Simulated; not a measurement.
# HoBr2: what a guessed cell relaxes into, part 2 of 3

Where does this trial cell of HoBr2 go when cell and atoms are let free?

DFT PBE, scalar-relativistic, plane waves, PAW; 4f electrons in the core of a trivalent norm-conserving potential. Earlier steps stand in the parts before.

**3. Relaxation on the finer mesh**

The input, input.yaml:

```yaml
crystal:
  lattice:
    - [0.0, 4.53701507, 4.53701507]
    - [4.53701507, 0.0, 4.53701507]
    - [4.53701507, 4.53701507, 0.0]
  atoms:
    - { symbol: Ho, position: [0.0, 0.0, 0.0] }
    - { symbol: Ho, position: [0.25, 0.25, 0.25] }
    - { symbol: Br, position: [0.625, 0.625, 0.625] }
    - { symbol: Br, position: [0.125, 0.625, 0.625] }
    - { symbol: Br, position: [0.625, 0.625, 0.125] }
    - { symbol: Br, position: [0.625, 0.125, 0.625] }
basis:
  ecutwfc: 690
kpoints:
  mp_grid: { grid: [8, 8, 8] }
hamiltonian:
  xc: pbe
  pseudopotentials:
    kind: paw
    paw: { Ho: "pseudopotentials/pbe/nc/lanthanide_3plus/Ho.nc.paw" }
scf:
  occupations: { method: gaussian, width: 0.1 }
output:
  forces: true
  stress: true
  eigenvalues: true
  write_density: true
  write_potential: true
  elf: true
  volumetric_format: npy
relax:
  adjacent_minimum: "off"
  f_tol: 0.01
  max_steps: 80
  cell: { stress_tol: 0.05 }
```

Command:

```
dft run input.yaml --threads 1 --pin off --max-ram 2560MiB --backend cpu --events-out ev --progress --plain --runs-dir out
```

What it wrote:

```text
Warning: RAYON_NUM_THREADS=1 ignored (pool sized by the plan → 1); use --threads N
Ho: read from a norm-conserving record beside PAW files; such a site has no one-centre terms, and under a hybrid no exact exchange with its core (scaled_semilocal), whatever hamiltonian.pseudopotentials.frozen_core_exchange says
Engine: dft, aarch64-unknown-linux-gnu
Pseudopotentials: kind: paw
Pseudopotential: Ho, nc, valence charge 11, recommended cutoff 680.284656 eV (normal), <dir>
Pseudopotential: Br, paw, valence charge 7, recommended cutoff 420 eV (normal), Br.paw
Functional definition: PBE
  parameter kappa = 0.804
  parameter beta = 0.06672455060314922
  exchange = pbe_x(kappa = kappa, mu = beta*pi^2/3)
  correlation = pbe_c(beta = beta)
Crystal: 6 atoms, lattice volume = 186.784 Å³
Basis set: ecut = 690 eV, 7727 PW (Γ), exchange–correlation on 120×120×120 points (8 copies of the dense FFT grid, shifted against one another)
Bands: 31, of which v1, the nominal top of the filled ones, is band 25 counted from 1 (24 counted from 0)
Symmetry: 48 space group operations
Space group: Fd-3m (ITA 227), of the structure as read, at distance tolerance 5.7e-5 Å
k-points: 29 of 512
Non-local potential: Ho, projectors of the file, l = 0: 2, l = 1: 2, l = 2: 2, l = 3: 1
Non-local potential: Br, projectors of the file, l = 0: 2, l = 1: 2, l = 2: 2
PAW form: soft (Blöchl's): semilocal exchange-correlation on the pseudo side does not see the compensation charge
PAW one-centre angular grid: Br, 110 points (default); XC on 64 Gauss nodes
Initial density: superposition of atomic densities (chi_scale 0.1, normalization cell, long waves kept (reshape's long-wave potential 0.01 eV rms))
Initial wavefunctions: pseudopotential atomic-orbital guess
Functional: x = pbe(κ = 0.804, μ = 0.2195149727645171), c = pbe(β = 0.06672455060314922)
SCF iter   1: F=—  HF=-13540.233580 eV  |F-HF|=—  |Δ(HF+E_count)|=         —  Δρ=8.64e-2  dr2=5.70e1  ethr=3.10e-3  ⟨swp⟩=5.8  Hψ=3845  notcnv=0
preconditioner: auto → Kerker (q_TF=auto, 2.190 Å⁻¹)  [metal: Δε(μ)=0.005 eV  Ē_g=5.395 eV  σ=0.100 eV  W_gap=0.03  n_scr=26 (ndim 8)  ℏωp=15.8 eV  f_vac=0.000  D(μ)=12.63/eV (n_scr^D=136)]
SCF iter   2: F=—  HF=-13535.749882 eV  |F-HF|=—  |Δ(HF+E_count)|=    4.48e0  Δρ=2.25e-2  dr2=1.62e0  ethr=3.10e-3  ⟨swp⟩=3.7  Hψ=2525  notcnv=0  defer=14
SCF iter   3: F=—  HF=-13535.548823 eV  |F-HF|=—  |Δ(HF+E_count)|=   2.01e-1  Δρ=1.37e-2  dr2=5.88e-1  ethr=3.10e-3  ⟨swp⟩=1.8  Hψ=1105  notcnv=0  defer=6
SCF iter   4: F=—  HF=-13535.560859 eV  |F-HF|=—  |Δ(HF+E_count)|=   1.20e-2  Δρ=1.25e-2  dr2=1.01e0  ethr=1.18e-3  ⟨swp⟩=2.9  Hψ=1619  notcnv=0  defer=6
SCF iter   5: F=—  HF=-13535.499177 eV  |F-HF|=—  |Δ(HF+E_count)|=   6.17e-2  Δρ=3.46e-3  dr2=7.87e-2  ethr=1.18e-3  ⟨swp⟩=2.0  Hψ=1154  notcnv=0  defer=3
SCF iter   6: F=—  HF=-13535.492737 eV  |F-HF|=—  |Δ(HF+E_count)|=   6.44e-3  Δρ=6.91e-4  dr2=3.18e-3  ethr=1.57e-4  ⟨swp⟩=1.6  Hψ=1003  notcnv=0  defer=4
SCF iter   7: F=—  HF=-13535.492356 eV  |F-HF|=—  |Δ(HF+E_count)|=   3.82e-4  Δρ=9.44e-5  dr2=1.67e-5  ethr=6.36e-6  ⟨swp⟩=2.0  Hψ=1181  notcnv=0  defer=4
SCF iter   8: F=—  HF=-13535.492297 eV  |F-HF|=—  |Δ(HF+E_count)|=   5.89e-5  Δρ=6.59e-5  dr2=2.65e-5  ethr=3.33e-8  ⟨swp⟩=3.2  Hψ=2166  notcnv=0  defer=5
SCF iter   9: F=—  HF=-13535.492295 eV  |F-HF|=—  |Δ(HF+E_count)|=   1.63e-6  Δρ=2.24e-5  dr2=3.81e-6  ethr=3.33e-8  ⟨swp⟩=1.0  Hψ=894  notcnv=0  defer=5
SCF iter  10: F=—  HF=-13535.492295 eV  |F-HF|=—  |Δ(HF+E_count)|=   2.86e-7  Δρ=7.06e-6  dr2=2.92e-7  ethr=7.63e-9  ⟨swp⟩=1.3  Hψ=916  notcnv=0  defer=5
SCF iter  11: F=-13535.492295 eV  HF=-13535.492295 eV  |F-HF|=3.53e-8  |Δ(HF+E_count)|=   1.94e-8  Δρ=2.36e-6  dr2=4.05e-8  ethr=2.00e-10  ⟨swp⟩=12.8  Hψ=8002  notcnv=0
SCF 1 converged in 11 iterations: F = -13535.492295 eV  dr2 = 4.05e-8
relax step   1: F+E_penalty+E_count = -13535.49229471 eV  Δ(F+E_penalty+E_count) = +0.000e0 eV  max|allowed force component| = 8.866e-18 eV/Å  Δτ_max = 0.0000 Å  P = -1.843 GPa  Ω = 186.784 Å³  (11 SCF iters, dr2 threshold 1.00e-7 eV, accepted)
Crystal: 6 atoms, lattice volume = 177.858 Å³
Basis set: ecut = 690 eV, 7391 PW (Γ), exchange–correlation on 120×120×120 points (8 copies of the dense FFT grid, shifted against one another)
Initial density: handed on by an earlier stage of this run
Initial wavefunctions: those handed on with the density
iter 1 solved again at ethr=1.99e-3 eV; its pass at ethr=3.10e-3 eV (dr2=9.97e-1 eV) is discarded
SCF iter   1: F=—  HF=-13535.631369 eV  |F-HF|=—  |Δ(HF+E_count)|=         —  Δρ=1.14e-2  dr2=9.97e-1  ethr=1.99e-3  ⟨swp⟩=1.0  Hψ=5051  notcnv=0
preconditioner: auto → Kerker (q_TF=auto, 2.208 Å⁻¹)  [metal: Δε(μ)=0.013 eV  Ē_g=6.259 eV  σ=0.100 eV  W_gap=0.07  n_scr=26 (ndim 8)  ℏωp=16.2 eV  f_vac=0.000  D(μ)=14.27/eV (n_scr^D=168)]
SCF iter   2: F=—  HF=-13535.560603 eV  |F-HF|=—  |Δ(HF+E_count)|=   7.08e-2  Δρ=2.02e-3  dr2=4.61e-3  ethr=1.99e-3  ⟨swp⟩=1.0  Hψ=899  notcnv=0
SCF iter   3: F=—  HF=-13535.557731 eV  |F-HF|=—  |Δ(HF+E_count)|=   2.87e-3  Δρ=1.20e-3  dr2=1.70e-3  ethr=9.21e-6  ⟨swp⟩=2.3  Hψ=1794  notcnv=0
SCF iter   4: F=—  HF=-13535.557573 eV  |F-HF|=—  |Δ(HF+E_count)|=   1.58e-4  Δρ=2.23e-4  dr2=1.04e-4  ethr=3.39e-6  ⟨swp⟩=2.2  Hψ=1488  notcnv=0
SCF iter   5: F=—  HF=-13535.557513 eV  |F-HF|=—  |Δ(HF+E_count)|=   5.99e-5  Δρ=7.89e-5  dr2=1.28e-5  ethr=2.08e-7  ⟨swp⟩=2.3  Hψ=1226  notcnv=0
SCF iter   6: F=—  HF=-13535.557517 eV  |F-HF|=—  |Δ(HF+E_count)|=   4.50e-6  Δρ=2.01e-5  dr2=1.27e-6  ethr=2.55e-8  ⟨swp⟩=2.1  Hψ=1479  notcnv=0
SCF iter   7: F=-13535.557517 eV  HF=-13535.557517 eV  |F-HF|=6.18e-8  |Δ(HF+E_count)|=   3.54e-8  Δρ=5.78e-6  dr2=9.32e-8  ethr=1.20e-9  ⟨swp⟩=13.4  Hψ=8421  notcnv=0
SCF 2 converged in 7 iterations: F = -13535.557517 eV  dr2 = 9.32e-8
relax step   2: F+E_penalty+E_count = -13535.55751713 eV  Δ(F+E_penalty+E_count) = -6.522e-2 eV  max|allowed force component| = 7.787e-17 eV/Å  Δτ_max = 0.0000 Å  P = -0.429 GPa  Ω = 177.858 Å³  energy of the carried Pulay correction = +1.316e-4 eV  (7 SCF iters, dr2 threshold 6.00e-7 eV, accepted)
Crystal: 6 atoms, lattice volume = 175.313 Å³
Basis set: ecut = 690 eV, 7239 PW (Γ), exchange–correlation on 120×120×120 points (8 copies of the dense FFT grid, shifted against one another)
iter 1 solved again at ethr=1.49e-4 eV; its pass at ethr=3.10e-3 eV (dr2=7.43e-2 eV) is discarded
SCF iter   1: F=—  HF=-13535.566957 eV  |F-HF|=—  |Δ(HF+E_count)|=         —  Δρ=3.12e-3  dr2=7.43e-2  ethr=1.49e-4  ⟨swp⟩=1.0  Hψ=4422  notcnv=0
preconditioner: auto → Kerker (q_TF=auto, 2.214 Å⁻¹)  [metal: Δε(μ)=0.006 eV  Ē_g=6.421 eV  σ=0.100 eV  W_gap=0.03  n_scr=26 (ndim 8)  ℏωp=16.4 eV  f_vac=0.000  D(μ)=11.09/eV (n_scr^D=112)]
SCF iter   2: F=—  HF=-13535.560950 eV  |F-HF|=—  |Δ(HF+E_count)|=   6.01e-3  Δρ=5.26e-4  dr2=9.34e-4  ethr=1.49e-4  ⟨swp⟩=1.1  Hψ=902  notcnv=0
SCF iter   3: F=—  HF=-13535.560710 eV  |F-HF|=—  |Δ(HF+E_count)|=   2.40e-4  Δρ=3.27e-4  dr2=1.30e-4  ethr=1.87e-6  ⟨swp⟩=2.0  Hψ=1499  notcnv=0
SCF iter   4: F=—  HF=-13535.560640 eV  |F-HF|=—  |Δ(HF+E_count)|=   7.01e-5  Δρ=4.34e-5  dr2=3.73e-6  ethr=2.60e-7  ⟨swp⟩=2.7  Hψ=1485  notcnv=0
iter 5 did not close the SCF: its close was put off for the readings that it lacked (scf_convergence_deferred on its scf_iter line)
SCF iter   5: F=-13535.560641 eV  HF=-13535.560641 eV  |F-HF|=1.35e-7  |Δ(HF+E_count)|=   8.12e-7  Δρ=1.38e-5  dr2=3.69e-7  ethr=7.45e-9  ⟨swp⟩=2.3  Hψ=1508  notcnv=0
SCF iter   6: F=-13535.560641 eV  HF=-13535.560641 eV  |F-HF|=1.19e-8  |Δ(HF+E_count)|=   1.98e-7  Δρ=3.18e-6  dr2=2.52e-8  ethr=7.38e-10  ⟨swp⟩=11.5  Hψ=8739  notcnv=0
SCF 3 converged in 6 iterations: F = -13535.560641 eV  dr2 = 2.52e-8
relax step   3: F+E_penalty+E_count = -13535.56064086 eV  Δ(F+E_penalty+E_count) = -3.124e-3 eV  max|allowed force component| = 7.132e-17 eV/Å  Δτ_max = 0.0000 Å  P = +0.048 GPa  Ω = 175.313 Å³  energy of the carried Pulay correction = +1.703e-4 eV  (6 SCF iters, dr2 threshold 4.61e-7 eV, accepted)
Basis set: ecut = 690 eV, 7239 PW (Γ), exchange–correlation on 108×108×108 points (8 copies of the dense FFT grid, shifted against one another)
Initial wavefunctions: pseudopotential atomic-orbital guess (no wavefunctions were taken with the density)
iter 1 solved again at ethr=3.69e-7 eV; its pass at ethr=3.10e-3 eV (dr2=1.85e-4 eV) is discarded
SCF iter   1: F=—  HF=-13535.560603 eV  |F-HF|=—  |Δ(HF+E_count)|=         —  Δρ=1.21e-5  dr2=4.56e-8  ethr=3.69e-7  ⟨swp⟩=4.1  Hψ=7182  notcnv=0
eigensolver tolerance schedule: the retry pair's looser diagonalisation over-reported the residual by 4053.09 of it (diagonalisation noise at 0.93 of the residual, at the tolerance the schedule requests for it); recorded, not acted on — ethr = c·dr2/N_el stays at c = 1.0e-1
preconditioner: auto → Kerker (q_TF=auto, 2.214 Å⁻¹)  [metal: Δε(μ)=0.018 eV  Ē_g=6.456 eV  σ=0.100 eV  W_gap=0.10  n_scr=26 (ndim 8)  ℏωp=16.4 eV  f_vac=0.000  D(μ)=9.76/eV (n_scr^D=112)]
SCF iter   2: F=—  HF=-13535.560548 eV  |F-HF|=—  |Δ(HF+E_count)|=   5.52e-5  Δρ=5.56e-6  dr2=7.00e-9  ethr=9.11e-11  ⟨swp⟩=4.0  Hψ=2684  notcnv=0
SCF iter   3: F=—  HF=-13535.560548 eV  |F-HF|=—  |Δ(HF+E_count)|=   4.08e-8  Δρ=1.33e-6  dr2=1.24e-9  ethr=1.40e-11  ⟨swp⟩=2.1  Hψ=1579  notcnv=0
SCF iter   4: F=—  HF=-13535.560548 eV  |F-HF|=—  |Δ(HF+E_count)|=   1.89e-9  Δρ=2.62e-7  dr2=7.05e-11  ethr=2.47e-12  ⟨swp⟩=2.2  Hψ=1495  notcnv=0
iter 5 did not close the SCF: its close was put off for the readings that it lacked (scf_convergence_deferred on its scf_iter line)
SCF iter   5: F=-13535.560548 eV  HF=-13535.560548 eV  |F-HF|=3.64e-12  |Δ(HF+E_count)|=  9.09e-11  Δρ=6.56e-8  dr2=3.34e-12  ethr=1.00e-12  ⟨swp⟩=1.5  Hψ=941  notcnv=0
iter 6 did not close the SCF: its close was put off for the readings that it lacked (scf_convergence_deferred on its scf_iter line)
SCF iter   6: F=-13535.560548 eV  HF=-13535.560548 eV  |F-HF|=3.64e-12  |Δ(HF+E_count)|=    0.00e0  Δρ=1.67e-8  dr2=1.67e-13  ethr=1.00e-12  ⟨swp⟩=1.3  Hψ=922  notcnv=0
iter 7 did not close the SCF: its close was put off for the readings that it lacked (scf_convergence_deferred on its scf_iter line)
SCF iter   7: F=-13535.560548 eV  HF=-13535.560548 eV  |F-HF|=5.46e-12  |Δ(HF+E_count)|=  1.82e-12  Δρ=1.99e-9  dr2=4.32e-15  ethr=1.00e-12  ⟨swp⟩=1.5  Hψ=931  notcnv=0
iter 8 did not close the SCF: its close was put off for the readings that it lacked (scf_convergence_deferred on its scf_iter line)
SCF iter   8: F=-13535.560548 eV  HF=-13535.560548 eV  |F-HF|=0.00e0  |Δ(HF+E_count)|=  1.82e-12  Δρ=7.23e-10  dr2=7.80e-16  ethr=1.00e-12  ⟨swp⟩=1.4  Hψ=942  notcnv=0
SCF iter   9: F=-13535.560548 eV  HF=-13535.560548 eV  |F-HF|=0.00e0  |Δ(HF+E_count)|=    0.00e0  Δρ=4.00e-10  dr2=2.90e-16  ethr=1.00e-12  ⟨swp⟩=4.3  Hψ=3562  notcnv=0
SCF 4 converged in 9 iterations: F = -13535.560548 eV  dr2 = 2.90e-16
relax step   4: F+E_penalty+E_count = -13535.56054804 eV  Δ(F+E_penalty+E_count) = +9.283e-5 eV  max|allowed force component| = 7.401e-17 eV/Å  Δτ_max = 0.0000 Å  P = +0.046 GPa  Ω = 175.313 Å³  stress off target by 4.59e-2 GPa  SCF on the basis re-selected at this cell (its energy is not comparable with the rows above)  (9 SCF iters)
basis re-selected at this cell: Δ(F+E_penalty+E_count) = +9.283e-5 eV, ΔP = -0.002 GPa vs the last step (what re-selecting the basis moved, of the pressure what is left beyond the Pulay correction that the steps carried, after the strain that the cell walked since its last selection, with what the two solves' SCF thresholds leave and, on support functions, any second-order correction that the steps lacked; it is no measure of the basis error at this ecutwfc). The dense FFT grid was sized anew with the basis: this SCF ran on 54×54×54 points, the steps before it on 60×60×60, so part of this shift can come from that change (see relax.cell in the input reference). This SCF's stress stands 4.59e-2 GPa from its target on what of the cell is left free (relax.cell.stress_tol is 5.00e-2 GPa) and its largest allowed force component is 7.40e-17 eV/Å (relax.f_tol is 1.00e-2 eV/Å): within both
SCF converged after 9 iterations
Free energy (F): -13535.560548 eV
Harris-Foulkes:  -13535.560548 eV  (|F-HF|=0.00e0)
Internal energy: -13535.511726 eV  (E = F + TS)
E sigma→0 (E₀):  -13535.536137 eV
Entropy (-TS):   -0.048822 eV (-8.137 meV/atom)
Fermi energy:    7.246910 eV
--- Per-component energies (eV) ---
  E_band       = -344.968841
  E_kinetic    = 1111.091943
  E_local      = -1935.827846  (includes V_loc(G=0)·N_el)
  E_nonlocal   = 311.140841
  E_hartree    = 514.668288
  E_xc         = -1654.073742
  E_vxc        = -813.175902  (∫ρ·V_xc dr)
  E_paw        = -8987.703409  (= ΣΔE_a)
  E_vpaw       = -47.534451  (= ΣTr[D̂ρ^β])
  E_aug_tail   = -0.000000  (compensation charges beyond the density's cutoff)
  E_ewald      = -2894.807800
  E_smearing   = -0.048822  (= −TS)
  E_closure    = 0.000000  (closes the sum)
  Σ components = -13535.560548   (vs F -13535.560548, Δ=0.00e0)
--- Forces (eV/Å), atoms counted from 1 ---
  atom   1  Ho     0.00000000    -0.00000000    -0.00000000
  atom   2  Ho     0.00000000     0.00000000     0.00000000
  atom   3  Br     0.00000000    -0.00000000    -0.00000000
  atom   4  Br     0.00000000     0.00000000     0.00000000
  atom   5  Br     0.00000000    -0.00000000    -0.00000000
  atom   6  Br     0.00000000    -0.00000000    -0.00000000
  max |Σ_I F_I| component: 1.39e-17 eV/Å
--- Stress (GPa, compression-positive) ---
        0.045944       0.000000      -0.000000
        0.000000       0.045944       0.000000
        0.000000       0.000000       0.045944
  P = ⅓ Tr σ = 0.0459 GPa (0.459 kbar)
--- Band table (eV; the first three rows and the last of 29) ---
  k-point 0: bands = ["-44.2169", "-44.2084", "-18.8846", "-18.8846", "-18.8846", "-18.8192", "-18.8192", "-18.8192", "-8.6116", "-7.0259", "-7.0259", "-7.0259", "1.4463", "2.3992", "2.3992", "2.3992", "2.9623", "2.9623", "5.1767", "6.2505", "6.2505", "6.2505", "7.3759", "7.3759", "7.3759", "7.4159", "7.4159", "7.4159", "9.2482", "9.2482", "9.5210"]
  k-point 1: bands = ["-44.2167", "-44.2086", "-18.8855", "-18.8855", "-18.8840", "-18.8200", "-18.8183", "-18.8183", "-8.5736", "-7.0862", "-7.0283", "-7.0283", "1.5623", "2.3513", "2.4598", "2.4598", "3.0086", "3.0086", "5.3891", "6.0052", "6.0052", "6.2545", "7.0889", "7.3416", "7.3548", "7.3548", "7.4871", "7.4871", "9.1558", "9.1558", "9.4889"]
  k-point 2: bands = ["-44.2160", "-44.2093", "-18.8876", "-18.8876", "-18.8827", "-18.8219", "-18.8162", "-18.8162", "-8.4683", "-7.2441", "-7.0340", "-7.0340", "1.7846", "2.3891", "2.5981", "2.5981", "3.1744", "3.1744", "5.4429", "5.4429", "5.6560", "6.2642", "6.6954", "7.0446", "7.2826", "7.2826", "7.6540", "7.6540", "8.9286", "8.9286", "9.1445"]
  k-point 28: bands = ["-44.2126", "-44.2126", "-18.8967", "-18.8967", "-18.8524", "-18.8524", "-18.8078", "-18.8078", "-7.9040", "-7.9040", "-7.0563", "-7.0563", "2.5218", "2.5218", "2.9040", "2.9040", "3.9632", "3.9632", "4.2569", "4.2569", "5.3641", "5.3641", "6.5864", "6.5864", "7.4622", "7.4622", "7.5501", "7.5501", "8.3729", "8.3729", "9.1142"]
--- Relaxed structure (3 steps of the walk, 3 accepted, 1 SCFs on fresh bases) ---
  F+E_penalty+E_count = -13535.56054804 eV   max|allowed force component| = 7.401e-17 eV/Å   (the final SCF, on the basis selected at the relaxed cell)
  cell:  # Å, volume = 175.3131 Å³
    - [4.331066227961251e-34, 4.442166132553367, 4.442166132553367]
    - [4.442166132553367, 1.1719355675659856e-33, 4.442166132553367]
    - [4.442166132553367, 4.442166132553367, -6.3692150411194866e-34]
  atoms:
    - { symbol: Ho, position: [-9.207475922833026e-35, 1.3349227973764223e-34, 1.3284743400017514e-34] }
    - { symbol: Ho, position: [0.25, 0.25, 0.25] }
    - { symbol: Br, position: [0.625, 0.625, 0.625] }
    - { symbol: Br, position: [0.125, 0.625, 0.625] }
    - { symbol: Br, position: [0.625, 0.625, 0.125] }
    - { symbol: Br, position: [0.625, 0.125, 0.625] }
```

Wall time 1.9 min (1 thread of Arm Neoverse V1, shared host); peak memory 0.67 GiB.

The steps of the relaxation:

| step | E - E(step 1) (eV/cell) | largest force component (eV/Å) | pressure (GPa) | volume (Å³) |
| --- | --- | --- | --- | --- |
| 1 | 0.0000 | 0.0000 | -1.84 | 186.78 |
| 2 | -0.0652 | 0.0000 | -0.43 | 177.86 |
| 3 | -0.0683 | 0.0000 | 0.05 | 175.31 |
| 4 | -0.0683 | 0.0000 | 0.05 | 175.31 |

Step 1 is the start. Step 4 repeats the geometry before it on a plane-wave basis chosen anew for that cell, so its energy need not be comparable with the rows above.

Lengths and angles in the start's conventional setting:

|  | before | after | change |
| --- | --- | --- | --- |
| a (Å) | 9.074 | 8.884 | -2.1 % |
| b (Å) | 9.074 | 8.884 | -2.1 % |
| c (Å) | 9.074 | 8.884 | -2.1 % |
| volume (Å³/atom) | 31.13 | 29.22 | -6.1 % |
| shortest distance (Å) | 3.208 | 3.141 | -2.1 % |
| space group (0.01 Å) | Fd-3m | Fd-3m | same |

Forces and stress were held to the start's 48 operations: a distortion of lower symmetry was not tested.

The maps below are laid out on this run's own conventional cell (a, b, c = 8.884, 8.884, 8.884 Å).

Density in a lattice plane of the grid's cell (edges 8.88 and 8.88 Å, at 0.125 of the third edge), which holds Br.

Ten even steps from '0' (0.05 e/Å³) to '9' (1.13 e/Å³):
```
110000158995100000000001
000000387389300000000000
000000388378300000000000
000000159985100001110000
012321112321000001210000
158995100000000001110000
387388300000000000000000
398378300000000000000000
159985100001110000000000
012321000001210000012321
100000000001110000158995
300000000000000000387389
300000000000000000388378
100001110000000000159985
000001210000012321112321
000001110000158995100000
000000000000387388300000
000000000000398378300000
110000000000159985100001
210000012321012321000001
```
Columns run along the first of these edges and rows up along the second, over one cell in 24 and 20 even steps from the bottom left corner. Atoms in the plane (fractional): Br at (0.12, 0.62), Br at (0.62, 0.12), Br at (0.37, 0.88), Br at (0.88, 0.37).

ELF in the same plane.

Values, 12 rows by 12 columns:
```
0.11 0.06 0.10 0.75 0.45 0.50 0.71 0.06 0.10 0.14 0.41 0.20
0.14 0.10 0.06 0.69 0.53 0.45 0.76 0.10 0.06 0.11 0.20 0.41
0.37 0.75 0.69 0.14 0.69 0.75 0.37 0.14 0.11 0.29 0.11 0.14
0.76 0.45 0.53 0.69 0.06 0.10 0.14 0.41 0.20 0.11 0.06 0.10
0.71 0.51 0.45 0.75 0.10 0.06 0.11 0.20 0.41 0.14 0.10 0.06
0.10 0.71 0.76 0.37 0.14 0.11 0.29 0.11 0.14 0.37 0.76 0.71
0.71 0.06 0.10 0.14 0.41 0.20 0.11 0.06 0.10 0.75 0.45 0.50
0.76 0.10 0.06 0.11 0.20 0.41 0.14 0.10 0.06 0.69 0.53 0.45
0.37 0.14 0.11 0.29 0.11 0.14 0.37 0.75 0.69 0.14 0.69 0.75
0.14 0.41 0.20 0.11 0.06 0.10 0.76 0.45 0.53 0.69 0.06 0.10
0.11 0.20 0.41 0.14 0.10 0.06 0.71 0.51 0.45 0.75 0.10 0.06
0.29 0.11 0.14 0.37 0.76 0.71 0.10 0.71 0.76 0.37 0.14 0.11
```
Columns run along the first of these edges and rows up along the second, over one cell in 12 and 12 even steps from the bottom left corner. Atoms in the plane (fractional): Br at (0.12, 0.62), Br at (0.62, 0.12), Br at (0.37, 0.88), Br at (0.88, 0.37).

Both are smooth fields of the valence electrons: close to the nuclei they are not physical.

Outside the cores ELF peaks at 0.91 in the shell around Br, 0.8 Å from Br; 0.52 between the atoms, 1.9 Å from Ho.

(Continued in part 3 of 3.)
